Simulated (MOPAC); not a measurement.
# C2H6OSi (SMILES [SiH3]C1CO1) at PM6

Aim: the vertical ionisation energy of C2H6OSi at PM6, from 2 runs. 

The results are computed with MOPAC 23.2.5.

4 further runs of the same task are left out: 4 set aside as unsound or not needed.

## Step 1: The molecule

C2H6OSi: 10 atoms, total charge 0, spin state singlet. As SMILES, `[SiH3]C1CO1`. Geometry: optimised at PM6.

Bond lengths: Si1–C2 1.894 Å, C2–C3 1.505 Å, C2–O4 1.477 Å, C3–O4 1.454 Å, Si1–H5 1.482 Å, Si1–H6 1.481 Å, Si1–H7 1.479 Å, C2–H8 1.112 Å, C3–H9 1.089 Å, C3–H10 1.089 Å. Some angles: Si1–C2–C3 126.2°, Si1–C2–O4 123.3°, C3–C2–O4 58.3°, C2–C3–O4 59.9°, C2–O4–C3 61.8°, Si1–C2–H8 112.2°, C3–C2–H8 115.8°, O4–C2–H8 110.2°, C2–Si1–H5 105.2°, C2–Si1–H6 109.0°.

## Step 2: The harmonic vibrations at PM6

The input, calc.mop:

```
PM6 THERMO FORCE AUX(PRECISION=6) THREADS=1
PM6 frequencies

Si    -0.132721 1     1.484258 1     0.182111 1
C     -0.471690 1    -0.376650 1     0.086768 1
C      0.499551 1    -1.436311 1    -0.359054 1
O      0.098051 1    -1.354558 1     1.035581 1
H     -0.501485 1     2.015417 1    -1.151486 1
H     -1.008316 1     2.081695 1     1.216014 1
H      1.288761 1     1.776124 1     0.469876 1
H     -1.545908 1    -0.598667 1    -0.094566 1
H      1.546631 1    -1.200228 1    -0.542435 1
H      0.141434 1    -2.324614 1    -0.876413 1
```

Launch:

```bash
$ mopac calc.mop
```

calc.out:

```text
MOPAC v23.2.5
PM6 CALCULATION RESULTS
[...]
           Empirical Formula: C2 H6 O Si  =    10 atoms
      MOLECULAR POINT GROUP   :   C1
[...]
 DIPOLE           X         Y         Z       TOTAL
 POINT-CHG.    -2.186     0.560    -2.724     3.537
 HYBRID         1.410    -0.129     0.680     1.571
 SUM           -0.776     0.431    -2.043     2.228
          GRADIENT NORM =   0.00849
[...]
          ZERO POINT ENERGY      41.936 KCAL/MOL
[...]
 FREQUENCY            76.36         Si 1 -- H  5         +23.7% (488.7%)      0.0%
[...]
 FREQUENCY           209.03         C  3 -- O  4         +21.3% (239.1%)      0.0%
[...]
 FREQUENCY          2121.09         Si 1 -- H  5         +58.9% ( 77.2%)     99.0%
[...]
 FREQUENCY          2672.23         C  2 -- H  8         +86.3% ( 94.3%)     99.9%
[...]
 FREQUENCY          2700.20         C  3 -- H 10         +43.8% ( 68.2%)     98.3%
[...]
 FREQUENCY          2746.34         C  3 -- H 10         +50.3% ( 70.0%)     96.0%
[...]
   TEMP. (K)   PARTITION FUNCTION   H.O.F.    ENTHALPY  HEAT CAPACITY ENTROPY
                                   KCAL/MOL   CAL/MOLE    CAL/K/MOL  CAL/K/MOL
 298.00  VIB.     0.9846D+01                  1729.7891    13.0782    10.3496
         ROT.     0.6625D+05                   888.2803     2.9808    25.0410
         INT.     0.6523D+06                  2618.0694    16.0590    35.3906
         TRA.     0.6173D+27                  1480.4672     4.9680    38.8244
         TOT.                       -6.738    4098.5366    21.0270    74.2150
 200.00  VIB.     0.3918D+01                   718.8879     7.6717     6.3079
         ROT.     0.3642D+05                   596.1613     2.9808    23.8523
[...]
           FORCE CONSTANT IN CARTESIAN COORDINATES (Millidynes/A)
    ATOM   CHEMICAL       X               Y               Z
   NUMBER   SYMBOL  FORCE CONSTANT  FORCE CONSTANT  FORCE CONSTANT
      1      Si        4.937328        4.520773        4.416262
      2       C        7.142486        6.478109        3.920737
      3       C        6.107197        8.630217        4.739987
      4       O        2.006949        2.530466        6.857437
      5       H        0.462276        0.292110        2.397900
      6       H        0.531540        1.896164        0.700458
      7       H        0.604656        1.738124        0.779112
      8       H        1.101492        2.900262        1.234470
      9       H        1.066843        3.696602        0.631902
     10       H        3.316071        0.716391        1.360282
[...]
 * JOB ENDED NORMALLY *
[...]
```

Wall time 0.16 s (1 thread of Arm Neoverse V2, shared host).

## Step 3: The doublet cation: a single-point energy at PM6

The input, run.mop:

```
PM6 UHF 1SCF DOUBLET DISP CHARGE=1 AUX(PRECISION=6) T=10M THREADS=1
PM6 energy

Si    -0.132721 +1     1.484258 +1     0.182111 +1
C     -0.471690 +1    -0.376650 +1     0.086768 +1
C      0.499551 +1    -1.436311 +1    -0.359054 +1
O      0.098051 +1    -1.354558 +1     1.035581 +1
H     -0.501485 +1     2.015417 +1    -1.151486 +1
H     -1.008316 +1     2.081695 +1     1.216014 +1
H      1.288761 +1     1.776124 +1     0.469876 +1
H     -1.545908 +1    -0.598667 +1    -0.094566 +1
H      1.546631 +1    -1.200228 +1    -0.542435 +1
H      0.141434 +1    -2.324614 +1    -0.876413 +1
```

Launch:

```bash
$ mopac run.mop
```

run.out:

```text
MOPAC v23.2.5
PM6 CALCULATION RESULTS
[...]
           Empirical Formula: C2 H6 O Si  =    10 atoms
      MOLECULAR POINT GROUP   :   C1
[...]
     SCF FIELD WAS ACHIEVED
[...]
                              SUM =        205.45744 KCAL/MOL = FINAL HEAT OF FORMATION
          TOTAL ENERGY            =       -680.19100 EV
          ELECTRONIC ENERGY       =      -2109.79130 EV
          CORE-CORE REPULSION     =       1429.60030 EV
          COSMO AREA              =        119.55 SQUARE ANGSTROMS
          COSMO VOLUME            =        109.19 CUBIC ANGSTROMS
          IONIZATION POTENTIAL    =         15.639477 EV
          ALPHA SOMO LUMO (EV)    =        -15.678 -5.751
          BETA  SOMO LUMO (EV)    =        -15.639 -8.640
          NO. OF ALPHA ELECTRONS  =         12
          NO. OF BETA  ELECTRONS  =         11
          MOLECULAR WEIGHT        =         74.1543         POINT GROUP:  C1
[...]
                             CARTESIAN COORDINATES
   1   Si       -0.132721000     1.484258000     0.182111000
   2    C       -0.471690000    -0.376650000     0.086768000
   3    C        0.499551000    -1.436311000    -0.359054000
   4    O        0.098051000    -1.354558000     1.035581000
   5    H       -0.501485000     2.015417000    -1.151486000
   6    H       -1.008316000     2.081695000     1.216014000
   7    H        1.288761000     1.776124000     0.469876000
   8    H       -1.545908000    -0.598667000    -0.094566000
   9    H        1.546631000    -1.200228000    -0.542435000
  10    H        0.141434000    -2.324614000    -0.876413000
           Empirical Formula: C2 H6 O Si  =    10 atoms
[...]
              NET ATOMIC CHARGES AND DIPOLE CONTRIBUTIONS
  ATOM NO.   TYPE          CHARGE      No. of ELECS.   s-Pop       p-Pop       d-Pop
    1         Si           0.497815        3.5022     1.19949     1.80010     0.50259
    2          C          -0.322839        4.3228     1.19913     3.12371
    3          C          -0.152780        4.1528     1.13771     3.01507
    4          O           0.266019        5.7340     1.92573     3.80825
    5          H           0.004565        0.9954     0.99544
    6          H          -0.000312        1.0003     1.00031
    7          H          -0.008697        1.0087     1.00870
    8          H           0.259125        0.7409     0.74088
    9          H           0.231406        0.7686     0.76859
   10          H           0.225699        0.7743     0.77430
 DIPOLE           X         Y         Z       TOTAL
 POINT-CHG.     0.181    -1.176    -0.959     1.528
 HYBRID        -0.219    -1.785     0.547     1.879
 SUM           -0.038    -2.961    -0.412     2.990
[...]
                    (S**2)  =    0.779038
[...]
 * JOB ENDED NORMALLY *
[...]
```

It took 0.04 s on 1 thread of Arm Neoverse V2, shared host.

## Step 4: Results

Level: PM6.

| quantity | value |
| --- | --- |
| run 2, PM6: heat of formation | -6.7 kcal/mol |
| run 2, PM6: lowest harmonic wavenumber | 76 cm⁻¹ |
| run 2, PM6: highest harmonic wavenumber | 2746 cm⁻¹ |
| run 2, PM6: zero-point energy | 175.5 kJ/mol |
| doublet cation: total energy | -24.99656 Eh |
| doublet cation: HOMO energy (over α and β) | -15.64 eV |
| doublet cation: LUMO energy (over α and β) | -8.64 eV |
| doublet cation: heat of formation | 205.5 kcal/mol |
| doublet cation: ⟨S²⟩ | 0.779 |
| vertical ionisation energy (to the doublet cation) | 9.202 eV |

Removing an electron at fixed nuclei costs 9.20 eV (212 kcal/mol). All 24 modes (run 2, PM6) are real, so the shape is a minimum at this level.
